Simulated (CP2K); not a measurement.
# CH6InNOS (SMILES C[O][In]([NH2])[SH]) at IPEA1-xTB

Aim: the energy difference between two shapes of CH6InNOS at IPEA1-xTB, from 2 runs. 

The calculation is run with CP2K 2026.2.

4 further runs of the same task are left out: 2 that didn't finish, 2 set aside as unsound or not needed.

**1. Starting point**

The species is CH6InNOS (11 atoms), meant as a singlet with charge 0. As SMILES, `C[O][In]([NH2])[SH]`. The shape comes from GFN2-xTB, which is rough for such elements, and wasn't checked as a minimum. This is one conformer, not always the lowest.

Bond lengths: C1–O2 1.400 Å, O2–In3 2.007 Å, In3–N4 2.062 Å, In3–S5 2.432 Å, C1–H6 1.095 Å, C1–H7 1.099 Å, C1–H8 1.097 Å, N4–H9 1.017 Å, N4–H10 1.017 Å, S5–H11 1.331 Å. Some angles: C1–O2–In3 128.1°, O2–In3–N4 111.5°, O2–In3–S5 116.4°, N4–In3–S5 131.9°, O2–C1–H6 107.1°, O2–C1–H7 112.8°, O2–C1–H8 111.7°, In3–N4–H9 107.3°, In3–N4–H10 111.3°, In3–S5–H11 90.5°.

**2. Energy and gradient at IPEA1-xTB**

Input file gas.inp:

```
&global
  project_name gas
  run_type ENERGY_FORCE
  print_level MEDIUM
&end global
&force_eval
  method QS
  &dft
    &qs
      method XTB
      eps_default 1.0E-10
      &xtb
        gfn_type TBLITE
        &tblite
          method IPEA1
        &end tblite
        check_atomic_charges F
      &end xtb
    &end qs
    &poisson
      periodic NONE
      poisson_solver ANALYTIC
    &end poisson
    &scf
      scf_guess ATOMIC
      eps_scf 1.0E-06
      max_scf 150
      added_mos 4
      &diagonalization
        algorithm STANDARD
      &end diagonalization
      &mixing
        method DIRECT_P_MIXING
        alpha 0.4
      &end mixing
      &smear ON
        method FERMI_DIRAC
        electronic_temperature [K] 300
      &end smear
    &end scf
    &print
      &moments
        periodic F
        reference COM
        max_moment 1
      &end moments
      &mo ON
        energies T
        occupation_numbers T
        ndigits 6
        &each
          qs_scf 0
        &end each
        add_last NUMERIC
      &end mo
      &hirshfeld OFF
      &end hirshfeld
    &end print
  &end dft
  &subsys
    &cell
      abc 12.8 12.5 12.6
      periodic NONE
    &end cell
    &coord
      C     -1.227900    -1.337510     0.887330
      O     -0.278280    -0.311650     0.971820
      In     0.599460     0.690840    -0.528560
      N      1.629750     2.336380     0.165290
      S      0.124680    -0.097960    -2.779280
      H     -1.262070    -1.826660     1.866500
      H     -0.965740    -2.099040     0.139520
      H     -2.227330    -0.946490     0.659260
      H      1.763410     2.209500     1.165640
      H      2.553900     2.397440    -0.253640
      H     -0.709880    -1.014840    -2.293880
    &end coord
    &topology
      &center_coordinates
      &end center_coordinates
    &end topology
  &end subsys
  &print
    &forces ON
    &end forces
  &end print
&end force_eval
```

Run with:

```console
$ OMP_NUM_THREADS=1 cp2k.psmp -i gas.inp > gas.out 2>&1
```

The log of the run:

```text
CP2K| version string:                                       CP2K version 2026.2
[...]
 GLOBAL| Method name                                                        CP2K
[...]
 GLOBAL| Run type                                                   ENERGY_FORCE
[...]
                             - Atoms:                                         11
[...]
                             - Spherical basis functions:                     45
[...]
 Number of electrons:                                                         30
[...]
  *** SCF run converged in    24 steps ***
[...]
  Fermi energy:                                                -0.32654376699098
[...]
 TB_DIPOLE| Moment [Debye]          0.63392015      -0.29374918      -0.58771566
 TB_DIPOLE| Derivative [a.u.]       0.00000000       0.00000000       0.00000000
[...]
 ENERGY| Total FORCE_EVAL ( QS ) energy [hartree]            -19.575402133176453
 FORCES| Atomic forces [hartree/bohr]
 FORCES|   Atom     x               y               z               |f|
 FORCES|      1 -5.55947438E-03 -8.21698034E-03  4.55463120E-03   1.09165556E-02
 FORCES|      2  1.41511457E-02  1.87901293E-02 -1.12938800E-02   2.60935932E-02
 FORCES|      3 -3.88946805E-03 -6.77894707E-03  6.15843627E-04   7.83972885E-03
 FORCES|      4 -1.37545363E-02 -9.26233271E-03 -7.98434505E-03   1.84045603E-02
 FORCES|      5 -5.16683986E-03 -2.79320163E-03  1.22874496E-02   1.36190905E-02
 FORCES|      6 -3.71063577E-03 -3.03861470E-03 -1.78300159E-03   5.11674621E-03
 FORCES|      7 -3.28071765E-03  7.34852074E-04  7.43143140E-04   3.44316390E-03
 FORCES|      8  5.82954252E-04 -3.75878223E-03 -7.11750630E-04   3.86973752E-03
 FORCES|      9  5.43272653E-03  4.25560546E-03  8.87987910E-03   1.12461971E-02
 FORCES|     10  9.35772380E-03  4.02238721E-03 -7.51231108E-04   1.02132728E-02
 FORCES|     11  5.83712168E-03  6.04588465E-03 -4.55673831E-03   9.55973717E-03
 FORCES| Sum    -3.98986399E-17  6.93889390E-18  5.02202446E-16
 FORCES| Total atomic force                                       5.03832658E-16
[...]
```

Run time: 0.26 s. Hardware: 1 thread of Arm Neoverse V2, shared host.

**3. The distorted shape, same level**

Input file run.inp:

```
&GLOBAL
    PROJECT_NAME run
    RUN_TYPE ENERGY_FORCE
    PRINT_LEVEL MEDIUM
&END GLOBAL

&FORCE_EVAL
    METHOD Quickstep
    &DFT
        &QS
            METHOD XTB
            EPS_DEFAULT 1.0E-10
            &XTB
                GFN_TYPE TBLITE
                &TBLITE
                    METHOD IPEA1
                &END TBLITE
                CHECK_ATOMIC_CHARGES F
            &END XTB
        &END QS
        # isolated system
        &POISSON
            PERIODIC NONE
            POISSON_SOLVER ANALYTIC
        &END POISSON
        &SCF
            SCF_GUESS ATOMIC
            EPS_SCF 1.0E-06
            MAX_SCF 150
            ADDED_MOS 4
            &DIAGONALIZATION
                ALGORITHM STANDARD
            &END DIAGONALIZATION
            &MIXING
                METHOD DIRECT_P_MIXING
                ALPHA 0.4
            &END MIXING
            &SMEAR ON
                METHOD FERMI_DIRAC
                ELECTRONIC_TEMPERATURE [K] 300
            &END SMEAR
        &END SCF
        # extra output
        &PRINT
            &MOMENTS
                PERIODIC F
                REFERENCE COM
                MAX_MOMENT 1
            &END MOMENTS
            &MO ON
                ENERGIES T
                OCCUPATION_NUMBERS T
                NDIGITS 6
                &EACH
                    QS_SCF 0
                &END EACH
                ADD_LAST NUMERIC
            &END MO
            &HIRSHFELD OFF
            &END HIRSHFELD
        &END PRINT
    &END DFT
    # structure
    &SUBSYS
        &CELL
            ABC 12.8 12.5 12.6
            PERIODIC NONE
        &END CELL
        &COORD
            C     -1.194755    -1.317054     0.857519
            O     -0.318123    -0.321595     0.963167
            In     0.576371     0.693979    -0.501772
            N      1.656510     2.330989     0.178696
            S      0.153122    -0.101282    -2.772806
            H     -1.267071    -1.837378     1.825622
            H     -0.996552    -2.132654     0.127670
            H     -2.263375    -0.972940     0.655007
            H      1.768543     2.201517     1.148191
            H      2.512547     2.398541    -0.255747
            H     -0.696392    -1.037068    -2.309722
        &END COORD
        &TOPOLOGY
            &CENTER_COORDINATES
            &END CENTER_COORDINATES
        &END TOPOLOGY
    &END SUBSYS
    &PRINT
        &FORCES ON
        &END FORCES
    &END PRINT
&END FORCE_EVAL
```

Run with:

```console
$ OMP_NUM_THREADS=1 cp2k.psmp run.inp > run.out
```

The log of the run:

```text
CP2K| version string:                                       CP2K version 2026.2
[...]
 GLOBAL| Method name                                                        CP2K
[...]
 GLOBAL| Run type                                                   ENERGY_FORCE
[...]
                             - Atoms:                                         11
[...]
                             - Spherical basis functions:                     45
[...]
 Number of electrons:                                                         30
[...]
  *** SCF run converged in    25 steps ***
[...]
  Fermi energy:                                                -0.32836767325647
[...]
 TB_DIPOLE| Moment [Debye]          0.76604149      -0.15143745      -0.63289052
 TB_DIPOLE| Derivative [a.u.]       0.00000000       0.00000000       0.00000000
[...]
 ENERGY| Total FORCE_EVAL ( QS ) energy [hartree]            -19.561312214611892
 FORCES| Atomic forces [hartree/bohr]
 FORCES|   Atom     x               y               z               |f|
 FORCES|      1 -7.64688455E-02 -5.28629708E-02  4.71768062E-03   9.30818700E-02
 FORCES|      2  4.92461771E-02  5.32292937E-02 -9.00144565E-03   7.30723593E-02
 FORCES|      3  5.49056252E-05 -2.16395772E-03 -6.20223303E-03   6.56912644E-03
 FORCES|      4 -8.29089125E-02 -1.34760068E-02 -1.66490173E-02   8.56310709E-02
 FORCES|      5 -9.75661128E-03 -7.39825093E-03  1.69804722E-02   2.09347084E-02
 FORCES|      6 -1.50039049E-04 -2.33957193E-03  9.18479015E-04   2.51787852E-03
 FORCES|      7  3.45334798E-03  1.07104277E-02 -4.50178421E-04   1.12623947E-02
 FORCES|      8  2.35848907E-02 -7.12175214E-03 -3.30283345E-04   2.46389024E-02
 FORCES|      9  1.27591679E-02  8.38204046E-04  4.51425160E-02   4.69185007E-02
 FORCES|     10  6.94982619E-02  9.10828158E-03 -2.83984236E-02   7.56269771E-02
 FORCES|     11  1.06876571E-02  1.14763034E-02 -6.72756657E-03   1.70643402E-02
 FORCES| Sum     2.13370988E-16 -2.77555756E-17 -2.15973073E-16
 FORCES| Total atomic force                                       3.04863770E-16
[...]
```

Run time: 0.26 s. Hardware: 1 thread of Arm Neoverse V2, shared host.

**4. What came out**

At IPEA1-xTB:

| quantity | value |
| --- | --- |
| first shape: total energy | -19.57540 Eh |
| first shape: dipole moment (from atomic charges alone) | 0.91 D |
| first shape: HOMO energy | -11.58 eV |
| first shape: LUMO energy | -7.99 eV |
| first shape: HOMO–LUMO gap | 3.59 eV |
| first shape: largest force on an atom | 1.342 eV/Å |
| distorted shape: total energy | -19.56131 Eh |
| distorted shape: dipole moment (from atomic charges alone) | 1.01 D |
| distorted shape: HOMO energy | -11.47 eV |
| distorted shape: LUMO energy | -8.04 eV |
| distorted shape: HOMO–LUMO gap | 3.43 eV |
| distorted shape: largest force on an atom | 4.786 eV/Å |
| energy change with the atoms displaced | 0.383 eV |

With the atoms displaced the energy rises by 0.38 eV (8.8 kcal/mol). The first shape isn't relaxed at this level, so the change isn't measured from a minimum. The largest force (first shape) is 1.34 eV/Å: the shape isn't a stationary point for this species at this level. The dipole (first shape) comes from point charges on the atoms alone, without atomic dipoles, so it is partial. The dipole (distorted shape) comes from point charges on the atoms alone, without atomic dipoles, so it is partial.
